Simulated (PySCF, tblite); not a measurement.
# Cl₃GeH₈NO₂Si₂Sn, a small molecule taken as a stand-in for a surface group (Ge site with back bonds O[SiH3], N[SiH3], [H]): infrared bands, NMR shifts and core binding energies

Wanted: the infrared bands, NMR shifts and core binding energies for `[SiH3][NH][GeH]([O][SiH3])[O][Sn]([Cl])([Cl])[Cl]`.

Computed with tblite 0.8.0 and PySCF 2.14.0; each step states its level. No surroundings beyond the atoms listed, unless a continuum is named. Atoms count from 0, parts from 1.

## (1) Starting point

18 atoms, charge 0, multiplicity 1; geometry: distance geometry start.

## (2) Relaxing the cluster with GFN2-xTB

The job: settings as JSON, then the geometry in Å.

```
{"job": {"kind": "relax", "xc": "GFN2-xTB", "basis": "xTB"}, "charge": 0, "multiplicity": 1}
Ge    -0.084492     0.810440    -0.074901
O     -1.185511    -0.676293     0.200356
Si    -0.590837    -2.315334     0.382682
N      1.237349     0.912620     1.307919
Si     2.641197    -0.258628     1.133342
O      0.752363     0.688534    -1.714869
Sn     0.143388    -0.528526    -3.251448
Cl     0.506869    -2.809588    -2.648154
Cl     1.376462     0.001481    -5.264232
Cl    -2.223403    -0.171682    -3.657171
H     -0.914485     2.086505    -0.009645
H     -0.533121    -2.677353     1.756979
H     -1.467506    -3.194493    -0.281173
H      0.702416    -2.438240    -0.164402
H      0.896887     1.039374     2.268728
H      3.400801     0.095466    -0.020200
H      2.150687    -1.565521     0.989592
H      3.453470    -0.166337     2.271216
```

With the program's defaults for keys left out, this is: GFN2-xTB geometry optimisation, gas phase.

On the command line:

```
> OMP_NUM_THREADS=1 python cluster_run.py task.json out
```

One launch serves the whole session: the jobs run in the order shown.

Log:

```text
step      E/eV     max force
  0    -993.24667    2.844
  1    -993.65092    1.434
  2    -993.91277    1.302
  3    -994.02684    1.062
  4    -994.22158    0.903
  5    -994.27493    0.715
  6    -994.38966    0.805
  7    -994.42223    0.700
  8    -994.47694    0.532
  9    -994.50024    0.569
 10    -994.54834    0.702
 11    -994.57736    0.594
 12    -994.60211    0.358
 13    -994.61833    0.305
 14    -994.63450    0.465
 15    -994.65356    0.462
 16    -994.66847    0.256
 17    -994.67783    0.208
 18    -994.68730    0.293
 19    -994.69747    0.321
 20    -994.70559    0.220
 21    -994.71120    0.166
 22    -994.71616    0.265
 23    -994.72291    0.377
 24    -994.73284    0.386
 25    -994.74422    0.366
 26    -994.75269    0.250
 27    -994.75672    0.148
 28    -994.75895    0.141
 29    -994.76071    0.094
 30    -994.76227    0.107
 31    -994.76419    0.156
 32    -994.76647    0.202
 33    -994.76846    0.150
 34    -994.76969    0.101
 35    -994.77047    0.072
 36    -994.77118    0.081
 37    -994.77203    0.088
 38    -994.77307    0.113
 39    -994.77434    0.144
 40    -994.77577    0.127
 41    -994.77712    0.104
 42    -994.77798    0.068
 43    -994.77839    0.048
 44    -994.77871    0.057
 45    -994.77913    0.090
 46    -994.77959    0.089
 47    -994.77996    0.050
 48    -994.78018    0.033
 49    -994.78036    0.034
 50    -994.78060    0.058
 51    -994.78093    0.064
 52    -994.78127    0.046
 53    -994.78154    0.031
 54    -994.78174    0.033
 55    -994.78191    0.035
 56    -994.78206    0.028
 57    -994.78223    0.031
 58    -994.78245    0.037
 59    -994.78271    0.037
 60    -994.78298    0.035
 61    -994.78321    0.034
 62    -994.78340    0.037
 63    -994.78365    0.042
 64    -994.78404    0.056
 65    -994.78461    0.067
 66    -994.78524    0.054
 67    -994.78570    0.042
 68    -994.78603    0.044
 69    -994.78645    0.041
 70    -994.78703    0.048
 71    -994.78762    0.043
 72    -994.78802    0.042
 73    -994.78828    0.040
 74    -994.78857    0.046
 75    -994.78910    0.056
 76    -994.78994    0.078
 77    -994.79090    0.100
 78    -994.79174    0.097
 79    -994.79251    0.078
 80    -994.79343    0.080
 81    -994.79481    0.094
 82    -994.79680    0.132
 83    -994.79806    0.155
 84    -994.79924    0.175
 85    -994.80137    0.126
 86    -994.80315    0.074
 87    -994.80505    0.116
 88    -994.80752    0.156
 89    -994.81010    0.171
 90    -994.81377    0.185
 91    -994.81751    0.138
 92    -994.82290    0.146
 93    -994.82441    0.126
 94    -994.82646    0.079
 95    -994.82738    0.073
 96    -994.82855    0.069
 97    -994.82998    0.082
 98    -994.83072    0.081
 99    -994.83187    0.062
100    -994.83270    0.058
101    -994.83347    0.074
102    -994.83405    0.064
103    -994.83452    0.050
104    -994.83493    0.051
105    -994.83536    0.047
106    -994.83581    0.053
107    -994.83628    0.052
108    -994.83663    0.043
109    -994.83687    0.043
110    -994.83708    0.041
111    -994.83733    0.053
112    -994.83759    0.046
113    -994.83780    0.030
114    -994.83794    0.029
115    -994.83806    0.026
116    -994.83824    0.036
117    -994.83856    0.057
118    -994.83909    0.078
119    -994.83972    0.081
120    -994.84025    0.058
121    -994.84062    0.047
122    -994.84099    0.056
123    -994.84153    0.068
124    -994.84232    0.087
125    -994.84327    0.076
126    -994.84414    0.068
127    -994.84482    0.064
128    -994.84540    0.054
129    -994.84606    0.060
130    -994.84695    0.061
131    -994.84776    0.066
132    -994.84832    0.075
133    -994.84876    0.066
134    -994.84921    0.037
135    -994.84945    0.047
136    -994.84984    0.061
137    -994.85024    0.063
138    -994.85065    0.053
139    -994.85092    0.041
140    -994.85109    0.032
141    -994.85125    0.033
142    -994.85143    0.035
143    -994.85164    0.037
144    -994.85186    0.047
145    -994.85220    0.077
146    -994.85272    0.096
147    -994.85340    0.086
148    -994.85399    0.054
149    -994.85447    0.060
150    -994.85502    0.084
151    -994.85572    0.136
152    -994.85666    0.144
153    -994.85790    0.088
154    -994.85886    0.083
155    -994.85958    0.066
156    -994.86057    0.086
157    -994.86155    0.078
158    -994.86235    0.067
159    -994.86274    0.093
160    -994.86348    0.093
161    -994.86415    0.059
162    -994.86502    0.036
163    -994.86529    0.031
164    -994.86557    0.028
165    -994.86577    0.036
166    -994.86601    0.048
167    -994.86624    0.042
168    -994.86641    0.031
169    -994.86652    0.027
170    -994.86663    0.024
171    -994.86677    0.038
172    -994.86694    0.040
173    -994.86711    0.034
174    -994.86727    0.040
175    -994.86741    0.037
176    -994.86755    0.031
177    -994.86768    0.034
178    -994.86783    0.040
179    -994.86800    0.043
180    -994.86817    0.036
181    -994.86831    0.029
182    -994.86841    0.032
183    -994.86853    0.037
184    -994.86866    0.040
185    -994.86881    0.038
186    -994.86896    0.032
187    -994.86911    0.027
188    -994.86926    0.027
189    -994.86945    0.039
190    -994.86967    0.048
191    -994.86985    0.037
192    -994.86997    0.022
193    -994.87007    0.025
194    -994.87019    0.034
195    -994.87033    0.045
196    -994.87052    0.040
197    -994.87072    0.029
198    -994.87083    0.039
199    -994.87094    0.033
200    -994.87103    0.031
201    -994.87103    0.031
202    -994.87264    0.045
203    -994.87326    0.028
204    -994.87401    0.080
205    -994.87462    0.092
206    -994.87646    0.109
207    -994.87726    0.076
208    -994.87927    0.094
209    -994.87985    0.143
210    -994.88069    0.053
211    -994.88144    0.056
212    -994.88222    0.123
213    -994.88178    0.143
214    -994.88378    0.034
215    -994.88436    0.054
216    -994.88505    0.030
217    -994.88532    0.037
218    -994.88537    0.043
219    -994.88548    0.023
220    -994.88530    0.056
221    -994.88555    0.030
222    -994.88552    0.031
223    -994.88560    0.009
224    -994.88560    0.014
225    -994.88562    0.004
```

Along the way:

```csv
step,energy from step 0 (eV),largest force (eV/Å)
0,0.0000,2.8436
9,-1.2536,0.5694
18,-1.4406,0.2931
27,-1.5100,0.1480
36,-1.5245,0.0811
45,-1.5325,0.0902
54,-1.5351,0.0326
63,-1.5370,0.0423
72,-1.5413,0.0429
81,-1.5481,0.0941
90,-1.5671,0.1855
99,-1.5852,0.0622
108,-1.5900,0.0425
117,-1.5919,0.0564
126,-1.5975,0.0677
135,-1.6028,0.0474
144,-1.6052,0.0470
153,-1.6112,0.0881
162,-1.6183,0.0360
171,-1.6201,0.0379
180,-1.6215,0.0363
189,-1.6228,0.0395
198,-1.6242,0.0391
207,-1.6306,0.0757
216,-1.6384,0.0293
225,-1.6390,0.0046
```

Close pairs (by a distance rule), those that changed most:

| bond | before (Å) | after (Å) | change (Å) |
| --- | --- | --- | --- |
| Sn6–Cl9 | 2.428 | 2.279 | -0.148 |
| Ge0–O1 | 1.870 | 1.728 | -0.143 |
| Sn6–Cl8 | 2.419 | 2.280 | -0.139 |
| Ge0–O5 | 1.845 | 1.710 | -0.135 |
| O1–Si2 | 1.753 | 1.623 | -0.130 |
| Ge0–N3 | 1.916 | 1.801 | -0.115 |
| N3–Si4 | 1.837 | 1.736 | -0.101 |
| Sn6–Cl7 | 2.387 | 2.292 | -0.095 |

## (3) Harmonic vibrations: GFN2-xTB

The job: settings as JSON, then the geometry in Å.

```
{"job": {"kind": "ir", "xc": "GFN2-xTB", "basis": "xTB"}, "charge": 0, "multiplicity": 1}
Ge    -0.936645     1.264868     0.342640
O     -1.817297    -0.133022     0.847523
Si    -1.853852    -1.752651     0.746515
N      0.530487     1.504921     1.359507
Si     2.032588     0.637861     1.288854
O     -0.513945     1.070194    -1.302763
Sn     0.388217    -0.131029    -2.585422
Cl     1.388253    -1.980880    -1.673413
Cl     1.938557     1.202458    -3.593776
Cl    -1.245456    -0.745231    -4.051622
H     -1.896029     2.408284     0.367339
H     -0.667037    -2.309380     1.405889
H     -3.099693    -2.066073     1.436651
H     -1.869393    -2.154362    -0.670093
H      0.307395     1.866144     2.273245
H      2.549601     0.800244    -0.078068
H      1.899665    -0.794935     1.601157
H      2.864585     1.312588     2.285837
```

Level: GFN2-xTB harmonic vibrations, gas phase.

Log:

```text
mode    cm-1     km/mol
  1      23.3      0.20
  2      41.4      0.34
  3      46.1      0.25
  4      54.1      0.62
  5      60.2      0.07
  6      73.8      0.09
  7      84.5      0.52
  8      88.2      6.11
  9      92.2      4.22
 10      93.7      4.35
 11     110.1      8.82
 12     125.2      9.54
 13     130.9     10.32
 14     162.3      5.75
 15     190.8      7.90
 16     224.1      9.59
 17     242.8     23.89
 18     260.5     34.42
 19     311.6     52.04
 20     334.9     34.20
 21     339.3     16.31
 22     347.8     59.11
 23     420.7     62.23
 24     511.4     12.29
 25     565.8     47.84
 26     578.2    286.20
 27     610.6     84.10
 28     616.4     32.54
 29     643.1    259.68
 30     646.1    103.71
 31     666.5    227.53
 32     742.7     77.98
 33     757.9    300.53
 34     788.2    138.25
 35     797.4    295.55
 36     800.4    222.80
 37     823.8    350.24
 38     890.9    172.84
 39     937.2    288.40
 40    1141.7    153.12
 41    1995.0    247.71
 42    2147.3    239.37
 43    2163.3    307.14
 44    2178.9    251.35
 45    2205.8    214.54
 46    2256.0    405.87
 47    2292.2    330.74
 48    3454.3      1.18
```

The strongest bands and the atoms that carry them:

| cm⁻¹ | km/mol | atoms |
| --- | --- | --- |
| 758 | 300.5 | H12 29 %, H17 26 %, H11 16 %, H15 15 % |
| 797 | 295.6 | H16 35 %, H15 29 %, H13 14 %, H11 11 % |
| 824 | 350.2 | H11 23 %, H13 21 %, H12 21 % |
| 2163 | 307.1 | H16 77 %, H15 14 % |
| 2256 | 405.9 | H17 96 % |
| 2292 | 330.7 | H12 97 % |

## (4) NMR shieldings: PBE0/def2-SVP+pcSseg-1

Same as in step 3 but for these lines:

```diff
@@ -1,2 +1,2 @@
-{"job": {"kind": "ir", "xc": "GFN2-xTB", "basis": "xTB"}, "charge": 0, "multiplicity": 1}
+{"job": {"kind": "nmr", "xc": "PBE0", "basis": {"default": "pcSseg-1", "Sn": "def2-SVP"}}, "charge": 0, "multiplicity": 1}
 Ge    -0.936645     1.264868     0.342640
```

Level: GIAO PBE0/pcSseg-1 Sn:def2-SVP NMR shielding, scalar relativity only through core potentials, gas phase.

Log:

```text
coarse grid: 82472 points
cycle   1  E = -4452.8873190438  dE = -1.614e+01  |g| = 4.257e+00  |ddm| = 1.009e+01
cycle   2  E = -4270.4601899912  dE =  1.824e+02  |g| = 1.419e+01  |ddm| = 4.609e+01
cycle   3  E = -4458.6996799446  dE = -1.882e+02  |g| = 1.958e+00  |ddm| = 4.508e+01
cycle   4  E = -4459.2557700370  dE = -5.561e-01  |g| = 1.371e+00  |ddm| = 2.992e+00
cycle   5  E = -4459.6210484846  dE = -3.653e-01  |g| = 3.183e-01  |ddm| = 1.296e+00
cycle   6  E = -4459.6367573625  dE = -1.571e-02  |g| = 1.551e-01  |ddm| = 3.826e-01
cycle   7  E = -4459.6413467903  dE = -4.589e-03  |g| = 4.149e-02  |ddm| = 1.481e-01
cycle   8  E = -4459.6415878415  dE = -2.411e-04  |g| = 1.823e-02  |ddm| = 3.642e-02
cycle   9  E = -4459.6416473312  dE = -5.949e-05  |g| = 3.043e-03  |ddm| = 1.444e-02
cycle  10  E = -4459.6416493871  dE = -2.056e-06  |g| = 1.075e-03  |ddm| = 4.036e-03
final grid: 162560 points
cycle  11  E = -4459.6416312250  dE = -3.361e-08  |g| = 1.428e-03  |ddm| = 3.080e-03
cycle  12  E = -4459.6416307650  dE =  4.600e-07  |g| = 2.064e-03  |ddm| = 2.734e-03
cycle  13  E = -4459.6416315866  dE = -8.217e-07  |g| = 2.197e-04  |ddm| = 1.663e-03
cycle  14  E = -4459.6416315944  dE = -7.728e-09  |g| = 2.552e-05  |ddm| = 1.607e-04
cycle  15  E = -4459.6416315945  dE = -1.128e-10  |g| = 1.204e-05  |ddm| = 2.877e-05
converged SCF energy = -4459.6416315945

GIAO shielding tensors (ppm)
atom      isotropic    diamagn.    paramagn.     s11        s22        s33       span
  0 Ge    1331.903    2757.692   -1425.788   1282.862   1320.858   1391.991    109.129
  1 O      278.598     405.559    -126.961    224.763    289.476    321.554     96.791
  2 Si     389.772     881.354    -491.582    348.036    364.078    457.203    109.167
  3 N      242.740     328.453     -85.713    212.448    232.728    283.044     70.596
  4 Si     404.765     881.526    -476.761    361.749    396.981    455.566     93.818
  5 O      209.221     403.409    -194.188    157.118    209.882    260.661    103.543
  6 Sn         nan         nan         nan        nan        nan        nan        nan
  7 Cl     797.485    1150.038    -352.552    673.846    700.857   1017.753    343.907
  8 Cl     818.811    1146.976    -328.164    704.591    710.247   1041.596    337.005
  9 Cl     818.835    1146.996    -328.161    703.049    710.890   1042.566    339.516
 10 H       26.470      28.251      -1.781     19.123     19.937     40.349     21.225
 11 H       26.339      31.953      -5.615     23.250     25.020     30.745      7.495
 12 H       26.483      29.331      -2.848     22.237     24.030     33.181     10.944
 13 H       26.393      31.879      -5.486     21.605     28.617     28.958      7.354
 14 H       31.569      32.039      -0.470     22.092     27.411     45.203     23.110
 15 H       26.810      32.233      -5.423     22.295     28.272     29.863      7.568
 16 H       26.578      32.027      -5.449     23.320     25.464     30.951      7.631
 17 H       26.839      29.339      -2.500     22.678     24.475     33.365     10.687
```

Run time: 2.6 min. Hardware: 1 thread of Arm Neoverse V2, shared host; peak memory 1.5 GiB.

The references, computed at this level on geometries of the same kind, shield at (ppm): ¹H TMS 31.72, ²⁹Si TMS 349.2, ¹⁵N NH3 267.7, ¹⁷O H2O 336.1, ⁷³Ge GeMe4 1331, ³⁵Cl HCl 950. Their shielding less the atom's gives the shift. The references are single molecules in the gas phase, so shifts against H2O, NH3, PH3, H3PO4 or CFCl3 are not on the usual liquid scales and can be off by tens of ppm.

| atoms | environment | σ (ppm) | δ (ppm) |
| --- | --- | --- | --- |
| H11 | hydrogen on a silicon bonded to O | 26.34 | 5.38 |
| H13 | hydrogen on a silicon bonded to O | 26.39 | 5.32 |
| H10 | hydrogen on a germanium bonded to N, 2 O | 26.47 | 5.25 |
| H12 | hydrogen on a silicon bonded to O | 26.48 | 5.23 |
| H16 | hydrogen on a silicon bonded to N | 26.58 | 5.14 |
| H15 | hydrogen on a silicon bonded to N | 26.81 | 4.91 |
| H17 | hydrogen on a silicon bonded to N | 26.84 | 4.88 |
| H14 | hydrogen on a nitrogen bonded to Ge, Si | 31.57 | 0.15 |
| Ge0 | germanium bonded to N, 2 O, H | 1332 | -1 |
| O5 | oxygen bonded to Ge, Sn | 209.2 | 126.9 |
| O1 | oxygen bonded to Ge, Si | 278.6 | 57.5 |
| Si2 | silicon bonded to O, 3 H | 389.8 | -40.6 |
| Si4 | silicon bonded to N, 3 H | 404.8 | -55.6 |
| N3 | nitrogen bonded to Ge, Si, H | 242.7 | 25.0 |
| Cl7 | chlorine bonded to Sn | 797 | 152 |
| Cl8 | chlorine bonded to Sn | 819 | 131 |
| Cl9 | chlorine bonded to Sn | 819 | 131 |

Atoms past Kr carry core potentials, so their printed shieldings have no meaning and are left out of the table.

The run also stored atomic charges by several schemes (e):

```
atoms  Mulliken  ESP fit
  Ge0      1.37     0.74
   O1     -0.84    -0.48
  Si2      0.70     0.60
   N3     -0.89    -0.81
  Si4      0.58     0.54
   O5     -0.88    -0.36
  Sn6      1.18     0.37
  Cl7     -0.26    -0.09
  Cl8     -0.26    -0.08
  Cl9     -0.26    -0.08
```

Mayer bond orders: Ge0–O1 0.77, O1–Si2 0.95, Ge0–N3 0.88, N3–Si4 0.95, Ge0–O5 0.79, O5–Sn6 0.83, Sn6–Cl7 0.96, Sn6–Cl8 1.01, Sn6–Cl9 1.01.

With diffuse functions Mulliken charges and Mayer bond orders lose their meaning; the other schemes are steadier.

Orbitals, density, ELF and potential are computed afterwards from the orbital file.

Frontier orbitals at PBE0/def2-SVP+pcSseg-1, with the share of their density that lies nearest to each atom:

```
orbital  energy (eV)                                           lies on
   HOMO        -7.82                         N3 58 %; H16 12 %; O1 8 %
   LUMO        -3.12  Sn6 35 %; Cl7, Cl8, Cl9 about 17 % each; O5 10 %
```

ELF in a plane through or near 5 of the atoms.

Ten even steps from ' ' (0.00) to '@' (1.00):
```
                                                        
                                                        
                                                        
              ::++**::                                  
            ##@@@@@@@@--                                
            %%@@@@@@@@==..                              
            ..++%%--::  ::..                            
            ++##**::##..::..                ..          
          **@@@@@@@@--....      ..::--::==%%@@@@**      
          ::@@@@@@@@..          ::::--::++@@@@@@@@--    
                ..              ..  ####::@@@@@@@@::    
          ....      ........    **@@%%##====****::      
      ..==**##++::::::--::..    ##@@@@@@%%..            
      ::**%%%%##==..++**--....    **@@@@**              
      ..==####**--::....::------..                      
        ..--==--    ..==**%%%%##++::                    
                    ::++%%%%%%##++::                    
                    ..==++**++--..                      
                          ..                            
                                                        
```
The map spans 12.9 Å across and 13.7 Å up, centred on the molecule. Atoms in the plane (x, y in Å): Si2 (-1.7, 2.0), Si4 (2.4, -0.1), H13 (-2.7, 0.9), H15 (2.1, -1.6), H17 (3.8, 0.1).

log10 of the density (e/Å³) in the same plane.

Values, 10 rows by 14 columns:
```
-4.0 -4.0 -4.0 -4.0 -4.0 -4.0 -4.0 -4.0 -4.0 -4.0 -4.0 -4.0 -4.0 -4.0
-4.0 -4.0 -4.0 -3.7 -3.2 -3.3 -3.9 -4.0 -4.0 -4.0 -4.0 -4.0 -4.0 -4.0
-4.0 -4.0 -3.4 -2.0 -1.0 -1.2 -2.2 -3.2 -4.0 -4.0 -4.0 -4.0 -4.0 -4.0
-4.0 -4.0 -3.1 -1.6 -0.4  0.3 -0.7 -1.9 -2.7 -2.7 -3.0 -3.3 -3.8 -4.0
-4.0 -4.0 -2.6 -1.0  0.1 -0.6 -1.0 -1.7 -1.2 -0.8 -0.9 -1.2 -2.1 -3.5
-4.0 -4.0 -2.9 -2.0 -1.6 -1.7 -1.7 -1.9 -1.0  1.4 -0.2 -0.4 -1.7 -3.3
-4.0 -2.6 -1.5 -0.8 -0.9  0.1 -0.1 -1.4 -1.1 -0.1 -1.1 -2.3 -3.1 -4.0
-4.0 -2.6 -1.4 -0.6 -0.9 -0.5 -0.5 -0.9 -1.6 -2.3 -2.8 -3.8 -4.0 -4.0
-4.0 -4.0 -3.1 -2.5 -2.6 -1.6 -0.6 -0.4 -1.3 -2.9 -4.0 -4.0 -4.0 -4.0
-4.0 -4.0 -4.0 -4.0 -4.0 -3.0 -2.3 -2.2 -2.8 -4.0 -4.0 -4.0 -4.0 -4.0
```
The map spans 12.9 Å across and 13.7 Å up, centred on the molecule. Atoms in the plane (x, y in Å): Si2 (-1.7, 2.0), Si4 (2.4, -0.1), H13 (-2.7, 0.9), H15 (2.1, -1.6), H17 (3.8, 0.1).

On the surface of density 0.002 e/bohr³ the electrostatic potential runs from -0.78 V near O1 to 1.88 V near H14.

[end of part 1 of 2]
